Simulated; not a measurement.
# Rb3Pd: one candidate structure, part 2 of 3

Where does Rb3Pd go from the start given, A15 type (Pm-3n, No. 223)?

DFT PBE, scalar-relativistic, plane waves, PAW.

### 3 Relaxing cell and atoms

File input.yaml:

```yaml
crystal:
  lattice:
    - [7.5951417165, 0.0, 0.0]
    - [0.0, 7.5951417165, 0.0]
    - [0.0, 0.0, 7.5951417165]
  atoms:
    - { symbol: Rb, position: [0.0, 0.5, 0.25] }
    - { symbol: Rb, position: [0.0, 0.5, 0.75] }
    - { symbol: Rb, position: [0.25, 0.0, 0.5] }
    - { symbol: Rb, position: [0.75, 0.0, 0.5] }
    - { symbol: Rb, position: [0.5, 0.75, 0.0] }
    - { symbol: Rb, position: [0.5, 0.25, 0.0] }
    - { symbol: Pd, position: [0.0, 0.0, 0.0] }
    - { symbol: Pd, position: [0.5, 0.5, 0.5] }
basis:
  ecutwfc: 420
kpoints:
  mp_grid: { grid: [6, 6, 6] }
hamiltonian:
  xc: pbe
scf:
  occupations: { method: gaussian, width: 0.1 }
output:
  forces: true
  stress: true
  eigenvalues: true
relax:
  adjacent_minimum: "off"
  f_tol: 0.01
  max_steps: 80
  cell: { stress_tol: 0.05 }
```

Launch:

```
> dft run input.yaml --threads 1 --pin off --max-ram 2560MiB --backend cpu --events-out ev --progress --plain --runs-dir out
```

Output:

```text
Warning: RAYON_NUM_THREADS=1 ignored (pool sized by the plan → 1); use --threads N
Engine: dft, x86_64-unknown-linux-gnu
Pseudopotentials: kind: paw
Pseudopotential: Rb, paw, valence charge 9, recommended cutoff 420 eV (normal), Rb.paw
Pseudopotential: Pd, paw, valence charge 18, recommended cutoff 420 eV (normal), Pd.paw
Functional definition: PBE
  parameter kappa = 0.804
  parameter beta = 0.06672455060314922
  exchange = pbe_x(kappa = kappa, mu = beta*pi^2/3)
  correlation = pbe_c(beta = beta)
Crystal: 8 atoms, lattice volume = 438.135 Å³
Basis set: ecut = 420 eV, 8601 PW (Γ), exchange–correlation on 108×108×108 points (8 copies of the dense FFT grid, shifted against one another)
Bands: 54, of which v1, the nominal top of the filled ones, is band 45 counted from 1 (44 counted from 0)
Symmetry: 48 space group operations
Space group: Pm-3n (ITA 223), of the structure as read, at distance tolerance 7.6e-5 Å
k-points: 20 of 216
Non-local potential: Rb, projectors of the file, l = 0: 3, l = 1: 2, l = 2: 2
Non-local potential: Pd, projectors of the file, l = 0: 2, l = 1: 2, l = 2: 2, l = 3: 1
PAW form: soft (Blöchl's): semilocal exchange-correlation on the pseudo side does not see the compensation charge
PAW one-centre angular grid: Rb, 110 points (default); XC on 64 Gauss nodes
PAW one-centre angular grid: Pd, 590 points (default); XC on 64 Gauss nodes
Initial density: superposition of atomic densities (neutral atoms: chi_scale 0, normalization atom), corrected by the library's trained network
Initial wavefunctions: pseudopotential atomic-orbital guess
Functional: x = pbe(κ = 0.804, μ = 0.2195149727645171), c = pbe(β = 0.06672455060314922)
SCF iter   1: F=—  HF=-33547.669078 eV  |F-HF|=—  |Δ(HF+E_count)|=         —  Δρ=2.11e-3  dr2=2.74e-2  ethr=1.77e-3  ⟨swp⟩=10.1  Hψ=4849  notcnv=0
preconditioner: auto → Kerker (q_TF=auto, 2.096 Å⁻¹)  [metal: Δε(μ)=0.060 eV  Ē_g=9.316 eV  σ=0.100 eV  W_gap=0.33  n_scr=80 (ndim 8)  ℏωp=14.0 eV  f_vac=0.000  D(μ)=6.65/eV (n_scr^D=32)]
SCF iter   2: F=—  HF=-33547.671667 eV  |F-HF|=—  |Δ(HF+E_count)|=   2.59e-3  Δρ=1.40e-3  dr2=1.25e-2  ethr=3.04e-5  ⟨swp⟩=2.0  Hψ=1496  notcnv=0
SCF iter   3: F=—  HF=-33547.670569 eV  |F-HF|=—  |Δ(HF+E_count)|=   1.10e-3  Δρ=4.25e-4  dr2=1.05e-3  ethr=1.39e-5  ⟨swp⟩=2.0  Hψ=1235  notcnv=0  defer=2
SCF iter   4: F=—  HF=-33547.671320 eV  |F-HF|=—  |Δ(HF+E_count)|=   7.50e-4  Δρ=1.47e-4  dr2=1.41e-4  ethr=1.17e-6  ⟨swp⟩=2.1  Hψ=1350  notcnv=0  defer=2
SCF iter   5: F=—  HF=-33547.671391 eV  |F-HF|=—  |Δ(HF+E_count)|=   7.16e-5  Δρ=5.33e-5  dr2=1.60e-5  ethr=1.56e-7  ⟨swp⟩=2.2  Hψ=1713  notcnv=0  defer=2
SCF iter   6: F=—  HF=-33547.671823 eV  |F-HF|=—  |Δ(HF+E_count)|=   4.32e-4  Δρ=1.52e-5  dr2=1.64e-6  ethr=1.78e-8  ⟨swp⟩=2.9  Hψ=1898  notcnv=0  defer=2
SCF iter   7: F=—  HF=-33547.671824 eV  |F-HF|=—  |Δ(HF+E_count)|=   3.87e-7  Δρ=3.05e-6  dr2=1.38e-7  ethr=1.83e-9  ⟨swp⟩=2.0  Hψ=1287  notcnv=0  defer=2
SCF iter   8: F=-33547.671824 eV  HF=-33547.671824 eV  |F-HF|=1.26e-8  |Δ(HF+E_count)|=   1.01e-8  Δρ=1.57e-6  dr2=2.89e-8  ethr=1.11e-10  ⟨swp⟩=10.7  Hψ=4920  notcnv=0
SCF 1 converged in 8 iterations: F = -33547.671824 eV  dr2 = 2.89e-8
relax step   1: F+E_penalty+E_count = -33547.67182384 eV  Δ(F+E_penalty+E_count) = +0.000e0 eV  max|allowed force component| = 1.518e-17 eV/Å  Δτ_max = 0.0000 Å  P = -0.816 GPa  Ω = 438.135 Å³  (8 SCF iters, dr2 threshold 1.00e-7 eV, accepted)
Crystal: 8 atoms, lattice volume = 426.143 Å³
Basis set: ecut = 420 eV, 8385 PW (Γ), exchange–correlation on 108×108×108 points (8 copies of the dense FFT grid, shifted against one another)
Initial density: handed on by an earlier stage of this run
Initial wavefunctions: those handed on with the density
iter 1 solved again at ethr=1.91e-4 eV; its pass at ethr=3.10e-3 eV (dr2=1.72e-1 eV) is discarded
SCF iter   1: F=—  HF=-33547.750066 eV  |F-HF|=—  |Δ(HF+E_count)|=         —  Δρ=4.12e-3  dr2=1.65e-1  ethr=1.91e-4  ⟨swp⟩=1.0  Hψ=4806  notcnv=0
preconditioner: auto → Kerker (q_TF=auto, 2.105 Å⁻¹)  [metal: Δε(μ)=0.056 eV  Ē_g=9.284 eV  σ=0.100 eV  W_gap=0.31  n_scr=80 (ndim 8)  ℏωp=14.2 eV  f_vac=0.000  D(μ)=6.81/eV (n_scr^D=32)]
SCF iter   2: F=—  HF=-33547.732196 eV  |F-HF|=—  |Δ(HF+E_count)|=   1.79e-2  Δρ=1.12e-3  dr2=1.71e-2  ethr=1.83e-4  ⟨swp⟩=2.0  Hψ=1263  notcnv=0
SCF iter   3: F=—  HF=-33547.729679 eV  |F-HF|=—  |Δ(HF+E_count)|=   2.52e-3  Δρ=4.14e-4  dr2=2.83e-3  ethr=1.90e-5  ⟨swp⟩=1.9  Hψ=1173  notcnv=0
SCF iter   4: F=—  HF=-33547.729210 eV  |F-HF|=—  |Δ(HF+E_count)|=   4.69e-4  Δρ=1.01e-4  dr2=6.89e-5  ethr=3.15e-6  ⟨swp⟩=2.0  Hψ=1344  notcnv=0
SCF iter   5: F=—  HF=-33547.729605 eV  |F-HF|=—  |Δ(HF+E_count)|=   3.95e-4  Δρ=2.87e-5  dr2=5.98e-6  ethr=7.65e-8  ⟨swp⟩=2.0  Hψ=1351  notcnv=0
SCF iter   6: F=-33547.729606 eV  HF=-33547.729606 eV  |F-HF|=9.64e-8  |Δ(HF+E_count)|=   1.17e-6  Δρ=8.85e-6  dr2=4.22e-7  ethr=8.89e-10  ⟨swp⟩=9.1  Hψ=5145  notcnv=0
SCF 2 converged in 6 iterations: F = -33547.729606 eV  dr2 = 4.22e-7
relax step   2: F+E_penalty+E_count = -33547.72960590 eV  Δ(F+E_penalty+E_count) = -5.778e-2 eV  max|allowed force component| = 5.108e-17 eV/Å  Δτ_max = 0.0000 Å  P = -0.717 GPa  Ω = 426.143 Å³  energy of the carried Pulay correction = +3.192e-4 eV  (6 SCF iters, dr2 threshold 8.00e-7 eV, accepted)
Crystal: 8 atoms, lattice volume = 366.284 Å³
Basis set: ecut = 420 eV, 7123 PW (Γ), exchange–correlation on 108×108×108 points (8 copies of the dense FFT grid, shifted against one another)
SCF iter   1: F=—  HF=-33548.473820 eV  |F-HF|=—  |Δ(HF+E_count)|=         —  Δρ=2.77e-2  dr2=6.23e0  ethr=3.10e-3  ⟨swp⟩=8.7  Hψ=4581  notcnv=0
preconditioner: auto → Kerker (q_TF=auto, 2.159 Å⁻¹)  [metal: Δε(μ)=0.003 eV  Ē_g=9.286 eV  σ=0.100 eV  W_gap=0.02  n_scr=80 (ndim 8)  ℏωp=15.3 eV  f_vac=0.000  D(μ)=8.51/eV (n_scr^D=56)]
SCF iter   2: F=—  HF=-33548.008879 eV  |F-HF|=—  |Δ(HF+E_count)|=   4.65e-1  Δρ=1.09e-2  dr2=1.21e0  ethr=3.10e-3  ⟨swp⟩=1.6  Hψ=1304  notcnv=0  defer=2
SCF iter   3: F=—  HF=-33547.883315 eV  |F-HF|=—  |Δ(HF+E_count)|=   1.26e-1  Δρ=3.18e-3  dr2=1.34e-1  ethr=1.35e-3  ⟨swp⟩=2.0  Hψ=1221  notcnv=0  defer=30
SCF iter   4: F=—  HF=-33547.863728 eV  |F-HF|=—  |Δ(HF+E_count)|=   1.96e-2  Δρ=5.51e-4  dr2=3.93e-3  ethr=1.48e-4  ⟨swp⟩=2.0  Hψ=1527  notcnv=0  defer=39
SCF iter   5: F=—  HF=-33547.862993 eV  |F-HF|=—  |Δ(HF+E_count)|=   7.35e-4  Δρ=2.09e-4  dr2=2.82e-4  ethr=4.37e-6  ⟨swp⟩=2.0  Hψ=1297  notcnv=0  defer=39
SCF iter   6: F=—  HF=-33547.863345 eV  |F-HF|=—  |Δ(HF+E_count)|=   3.53e-4  Δρ=5.22e-5  dr2=2.53e-5  ethr=3.13e-7  ⟨swp⟩=3.0  Hψ=2012  notcnv=0  defer=39
SCF iter   7: F=—  HF=-33547.863348 eV  |F-HF|=—  |Δ(HF+E_count)|=   2.82e-6  Δρ=1.03e-5  dr2=8.09e-7  ethr=2.81e-8  ⟨swp⟩=2.0  Hψ=1302  notcnv=0  defer=39
SCF iter   8: F=-33547.863348 eV  HF=-33547.863349 eV  |F-HF|=9.66e-8  |Δ(HF+E_count)|=   3.72e-7  Δρ=4.79e-6  dr2=2.11e-7  ethr=8.89e-10  ⟨swp⟩=11.4  Hψ=4959  notcnv=0
SCF 3 converged in 8 iterations: F = -33547.863348 eV  dr2 = 2.11e-7
relax step   3: F+E_penalty+E_count = -33547.86334842 eV  Δ(F+E_penalty+E_count) = -1.337e-1 eV  max|allowed force component| = 4.770e-17 eV/Å  Δτ_max = 0.0000 Å  P = +0.126 GPa  Ω = 366.284 Å³  energy of the carried Pulay correction = +2.055e-3 eV  (8 SCF iters, dr2 threshold 8.00e-7 eV, accepted)
Crystal: 8 atoms, lattice volume = 374.159 Å³
Basis set: ecut = 420 eV, 7153 PW (Γ), exchange–correlation on 108×108×108 points (8 copies of the dense FFT grid, shifted against one another)
iter 1 solved again at ethr=7.94e-5 eV; its pass at ethr=3.10e-3 eV (dr2=7.15e-2 eV) is discarded
SCF iter   1: F=—  HF=-33547.876199 eV  |F-HF|=—  |Δ(HF+E_count)|=         —  Δρ=3.01e-3  dr2=7.46e-2  ethr=7.94e-5  ⟨swp⟩=1.0  Hψ=4720  notcnv=0
preconditioner: auto → Kerker (q_TF=auto, 2.152 Å⁻¹)  [metal: Δε(μ)=0.025 eV  Ē_g=9.463 eV  σ=0.100 eV  W_gap=0.14  n_scr=80 (ndim 8)  ℏωp=15.1 eV  f_vac=0.000  D(μ)=7.83/eV (n_scr^D=32)]
SCF iter   2: F=—  HF=-33547.867270 eV  |F-HF|=—  |Δ(HF+E_count)|=   8.93e-3  Δρ=1.98e-3  dr2=1.17e-2  ethr=7.94e-5  ⟨swp⟩=2.0  Hψ=1316  notcnv=0
SCF iter   3: F=—  HF=-33547.865430 eV  |F-HF|=—  |Δ(HF+E_count)|=   1.84e-3  Δρ=4.58e-4  dr2=1.45e-3  ethr=1.30e-5  ⟨swp⟩=2.0  Hψ=1296  notcnv=0
SCF iter   4: F=—  HF=-33547.865083 eV  |F-HF|=—  |Δ(HF+E_count)|=   3.47e-4  Δρ=1.15e-4  dr2=5.05e-5  ethr=1.61e-6  ⟨swp⟩=2.0  Hψ=1364  notcnv=0
SCF iter   5: F=—  HF=-33547.865087 eV  |F-HF|=—  |Δ(HF+E_count)|=   4.38e-6  Δρ=2.69e-5  dr2=6.71e-6  ethr=5.61e-8  ⟨swp⟩=2.0  Hψ=1992  notcnv=0
SCF iter   6: F=—  HF=-33547.865440 eV  |F-HF|=—  |Δ(HF+E_count)|=   3.52e-4  Δρ=5.43e-6  dr2=1.61e-7  ethr=7.45e-9  ⟨swp⟩=2.0  Hψ=1325  notcnv=0
SCF iter   7: F=-33547.865440 eV  HF=-33547.865440 eV  |F-HF|=2.53e-9  |Δ(HF+E_count)|=   1.04e-7  Δρ=1.81e-6  dr2=2.34e-8  ethr=4.44e-11  ⟨swp⟩=8.1  Hψ=4738  notcnv=0
SCF 4 converged in 7 iterations: F = -33547.865440 eV  dr2 = 2.34e-8
relax step   4: F+E_penalty+E_count = -33547.86543969 eV  Δ(F+E_penalty+E_count) = -2.091e-3 eV  max|allowed force component| = 6.293e-17 eV/Å  Δτ_max = 0.0000 Å  P = -0.028 GPa  Ω = 374.159 Å³  energy of the carried Pulay correction = +1.812e-3 eV  (7 SCF iters, dr2 threshold 4.00e-8 eV, accepted)
Basis set: ecut = 420 eV, 7153 PW (Γ), exchange–correlation on 100×100×100 points (8 copies of the dense FFT grid, shifted against one another)
Initial wavefunctions: pseudopotential atomic-orbital guess (no wavefunctions were taken with the density)
iter 1 solved again at ethr=2.87e-7 eV; its pass at ethr=3.10e-3 eV (dr2=2.58e-4 eV) is discarded
SCF iter   1: F=—  HF=-33547.863248 eV  |F-HF|=—  |Δ(HF+E_count)|=         —  Δρ=1.45e-4  dr2=1.26e-5  ethr=2.87e-7  ⟨swp⟩=3.2  Hψ=7769  notcnv=0
preconditioner: auto → Kerker (q_TF=auto, 2.152 Å⁻¹)  [metal: Δε(μ)=0.027 eV  Ē_g=9.433 eV  σ=0.100 eV  W_gap=0.15  n_scr=80 (ndim 8)  ℏωp=15.1 eV  f_vac=0.000  D(μ)=7.78/eV (n_scr^D=32)]
SCF iter   2: F=—  HF=-33547.863315 eV  |F-HF|=—  |Δ(HF+E_count)|=   6.67e-5  Δρ=7.49e-5  dr2=7.37e-6  ethr=1.40e-8  ⟨swp⟩=2.0  Hψ=1981  notcnv=0
SCF iter   3: F=—  HF=-33547.862625 eV  |F-HF|=—  |Δ(HF+E_count)|=   6.90e-4  Δρ=3.32e-5  dr2=3.28e-6  ethr=8.19e-9  ⟨swp⟩=2.0  Hψ=1338  notcnv=0
SCF iter   4: F=—  HF=-33547.862626 eV  |F-HF|=—  |Δ(HF+E_count)|=   5.59e-7  Δρ=4.78e-6  dr2=5.13e-8  ethr=3.65e-9  ⟨swp⟩=2.4  Hψ=1848  notcnv=0
SCF iter   5: F=—  HF=-33547.862626 eV  |F-HF|=—  |Δ(HF+E_count)|=   6.07e-8  Δρ=2.87e-7  dr2=3.22e-10  ethr=5.71e-11  ⟨swp⟩=2.0  Hψ=1490  notcnv=0
SCF iter   6: F=—  HF=-33547.862626 eV  |F-HF|=—  |Δ(HF+E_count)|=  2.18e-10  Δρ=1.01e-7  dr2=8.04e-11  ethr=1.00e-12  ⟨swp⟩=7.2  Hψ=4648  notcnv=0
SCF iter   7: F=-33547.862626 eV  HF=-33547.862626 eV  |F-HF|=7.28e-12  |Δ(HF+E_count)|=  6.55e-11  Δρ=5.60e-8  dr2=2.40e-11  ethr=1.00e-12  ⟨swp⟩=4.2  Hψ=3594  notcnv=0
SCF 5 converged in 7 iterations: F = -33547.862626 eV  dr2 = 2.40e-11
relax step   5: F+E_penalty+E_count = -33547.86262573 eV  Δ(F+E_penalty+E_count) = +2.814e-3 eV  max|allowed force component| = 6.418e-17 eV/Å  Δτ_max = 0.0000 Å  P = -0.026 GPa  Ω = 374.159 Å³  stress off target by 2.56e-2 GPa  SCF on the basis re-selected at this cell (its energy is not comparable with the rows above)  (7 SCF iters)
basis re-selected at this cell: Δ(F+E_penalty+E_count) = +2.814e-3 eV, ΔP = +0.003 GPa vs the last step (what re-selecting the basis moved, of the pressure what is left beyond the Pulay correction that the steps carried, after the strain that the cell walked since its last selection, with what the two solves' SCF thresholds leave and, on support functions, any second-order correction that the steps lacked; it is no measure of the basis error at this ecutwfc). The dense FFT grid was sized anew with the basis: this SCF ran on 50×50×50 points, the steps before it on 54×54×54, so part of this shift can come from that change (see relax.cell in the input reference). This SCF's stress stands 2.56e-2 GPa from its target on what of the cell is left free (relax.cell.stress_tol is 5.00e-2 GPa) and its largest allowed force component is 6.42e-17 eV/Å (relax.f_tol is 1.00e-2 eV/Å): within both
SCF converged after 7 iterations
Free energy (F): -33547.862626 eV
Harris-Foulkes:  -33547.862626 eV  (|F-HF|=7.28e-12)
Internal energy: -33547.823737 eV  (E = F + TS)
E sigma→0 (E₀):  -33547.843181 eV
Entropy (-TS):   -0.038889 eV (-4.861 meV/atom)
Fermi energy:    5.189990 eV
--- Per-component energies (eV) ---
  E_band       = -1285.160484
  E_kinetic    = 2184.533866
  E_local      = -10570.354038  (includes V_loc(G=0)·N_el)
  E_nonlocal   = 1479.159059
  E_hartree    = 3873.282964
  E_xc         = -1115.575047
  E_vxc        = -1237.155282  (∫ρ·V_xc dr)
  E_paw        = -23212.682226  (= ΣΔE_a)
  E_vpaw       = -887.910762  (= ΣTr[D̂ρ^β])
  E_aug_tail   = 0.000415  (compensation charges beyond the density's cutoff)
  E_ewald      = -6186.188730
  E_smearing   = -0.038889  (= −TS)
  E_closure    = 0.000000  (closes the sum)
  Σ components = -33547.862626   (vs F -33547.862626, Δ=0.00e0)
--- Forces (eV/Å), atoms counted from 1 ---
  atom   1  Rb     0.00000000    -0.00000000     0.00000000
  atom   2  Rb    -0.00000000     0.00000000     0.00000000
  atom   3  Rb    -0.00000000    -0.00000000     0.00000000
  atom   4  Rb     0.00000000     0.00000000    -0.00000000
  atom   5  Rb    -0.00000000    -0.00000000    -0.00000000
  atom   6  Rb     0.00000000     0.00000000     0.00000000
  atom   7  Pd     0.00000000    -0.00000000     0.00000000
  atom   8  Pd     0.00000000     0.00000000     0.00000000
  max |Σ_I F_I| component: 2.31e-17 eV/Å
--- Stress (GPa, compression-positive) ---
       -0.025603      -0.000000      -0.000000
       -0.000000      -0.025603      -0.000000
       -0.000000      -0.000000      -0.025603
  P = ⅓ Tr σ = -0.0256 GPa (-0.256 kbar)
--- Band table (eV; the first three rows and the last of 20) ---
  k-point 0: bands = ["-77.6167", "-77.6167", "-43.3834", "-43.3834", "-43.3834", "-43.3833", "-43.3833", "-43.3833", "-23.5885", "-23.5642", "-23.5642", "-23.4870", "-23.4870", "-23.4870", "-8.2501", "-8.2501", "-8.1563", "-7.7650", "-7.7650", "-7.7650", "-7.5537", "-7.5537", "-7.5537", "-7.5363", "-7.5363", "-7.5363", "-7.4875", "-7.4875", "-7.4875", "-7.3040", "-7.3040", "-7.3040", "2.5049", "3.8628", "3.8628", "3.9604", "3.9604", "3.9604", "3.9859", "3.9859", "4.0304", "4.0304", "4.0304", "4.2249", "6.0600", "6.0600", "6.0600", "6.3947", "6.3947", "6.8125", "6.8125", "6.8125", "6.8472", "6.8472"]
  k-point 1: bands = ["-77.6167", "-77.6167", "-43.3834", "-43.3834", "-43.3834", "-43.3834", "-43.3834", "-43.3834", "-23.5857", "-23.5655", "-23.5603", "-23.4926", "-23.4870", "-23.4870", "-8.2474", "-8.2244", "-8.1328", "-7.7634", "-7.7634", "-7.7479", "-7.5707", "-7.5707", "-7.5511", "-7.5493", "-7.5156", "-7.5156", "-7.4926", "-7.4926", "-7.4920", "-7.3715", "-7.3043", "-7.3043", "2.6148", "3.8580", "3.8805", "3.9555", "3.9555", "3.9641", "3.9799", "3.9827", "4.0197", "4.0197", "4.0245", "4.1560", "5.6560", "6.1041", "6.1041", "6.1824", "6.6962", "6.7510", "6.8195", "6.8195", "6.8768", "6.8768"]
  k-point 2: bands = ["-77.6167", "-77.6167", "-43.3834", "-43.3834", "-43.3834", "-43.3834", "-43.3834", "-43.3834", "-23.5798", "-23.5688", "-23.5478", "-23.5080", "-23.4870", "-23.4870", "-8.2397", "-8.2166", "-8.0003", "-7.7605", "-7.7605", "-7.7033", "-7.5940", "-7.5832", "-7.5832", "-7.5479", "-7.5373", "-7.5064", "-7.5064", "-7.5042", "-7.4919", "-7.4919", "-7.3048", "-7.3048", "2.9240", "3.7744", "3.9156", "3.9344", "3.9413", "3.9413", "3.9672", "3.9747", "4.0039", "4.0039", "4.0094", "4.0094", "5.3545", "5.7097", "6.1828", "6.1828", "6.8554", "6.8554", "6.9407", "6.9407", "6.9575", "7.0728"]
  k-point 19: bands = ["-77.6167", "-77.6167", "-43.3834", "-43.3834", "-43.3834", "-43.3834", "-43.3834", "-43.3834", "-23.5300", "-23.5300", "-23.5300", "-23.5300", "-23.5300", "-23.5300", "-7.8077", "-7.8077", "-7.8077", "-7.8077", "-7.8077", "-7.8077", "-7.7215", "-7.7215", "-7.5662", "-7.5662", "-7.5662", "-7.5662", "-7.5662", "-7.5662", "-7.5176", "-7.5176", "-7.5176", "-7.5176", "3.9044", "3.9044", "3.9044", "3.9044", "3.9044", "3.9044", "3.9661", "3.9661", "3.9661", "3.9661", "4.1625", "4.1625", "5.5892", "5.5892", "5.5892", "5.5892", "5.5892", "5.5892", "7.7804", "7.7804", "7.7804", "7.7804"]
--- Relaxed structure (4 steps of the walk, 4 accepted, 1 SCFs on fresh bases) ---
  F+E_penalty+E_count = -33547.86262573 eV   max|allowed force component| = 6.418e-17 eV/Å   (the final SCF, on the basis selected at the relaxed cell)
  cell:  # Å, volume = 374.1585 Å³
    - [7.205850054373593, -4.2390520546773225e-33, 3.916057553587379e-33]
    - [1.9560225997682864e-33, 7.205850054373593, 5.135813185032629e-34]
    - [-4.3012435424648265e-33, 5.135813185032629e-34, 7.205850054373593]
  atoms:
    - { symbol: Rb, position: [2.3128716006083057e-34, 0.5, 0.25] }
    - { symbol: Rb, position: [3.4539542917863634e-34, 0.5, 0.75] }
    - { symbol: Rb, position: [0.25, 7.861452221339575e-34, 0.5] }
    - { symbol: Rb, position: [0.75, -1.0733969412673234e-33, 0.5] }
    - { symbol: Rb, position: [0.5, 0.75, 1.2949439568288035e-34] }
    - { symbol: Rb, position: [0.5, 0.25, -2.0008568022393135e-35] }
    - { symbol: Pd, position: [6.50443547922679e-36, -7.745891184906616e-35, -9.178848036675357e-36] }
    - { symbol: Pd, position: [0.5, 0.5, 0.5] }
```

It took 3.4 min on 1 thread of Intel Xeon Platinum 8259CL at 2.50GHz (Skylake/Cascade Lake), shared host; peak memory 0.78 GiB.

Relaxation path:

```csv
step,E - E(step 1) (eV/cell),largest force component (eV/Å),pressure (GPa),volume (Å³)
1,0.0000,0.0000,-0.82,438.13
2,-0.0578,0.0000,-0.72,426.14
3,-0.1915,0.0000,0.13,366.28
4,-0.1936,0.0000,-0.03,374.16
5,-0.1908,0.0000,-0.03,374.16
```

Step 1 is the start. Step 5 repeats the geometry before it on a plane-wave basis chosen anew for that cell, so its energy need not be comparable with the rows above.

|  | before | after | change |
| --- | --- | --- | --- |
| a (Å) | 7.595 | 7.206 | -5.1 % |
| b (Å) | 7.595 | 7.206 | -5.1 % |
| c (Å) | 7.595 | 7.206 | -5.1 % |
| volume (Å³/atom) | 54.77 | 46.77 | -14.6 % |
| shortest distance (Å) | 3.798 | 3.603 | -5.1 % |
| space group (0.01 Å) | Pm-3n | Pm-3n | same |

The run keeps the 48 symmetry operations of the start, so it could not have lowered the symmetry.

(Part 2 of 3 ends here.)
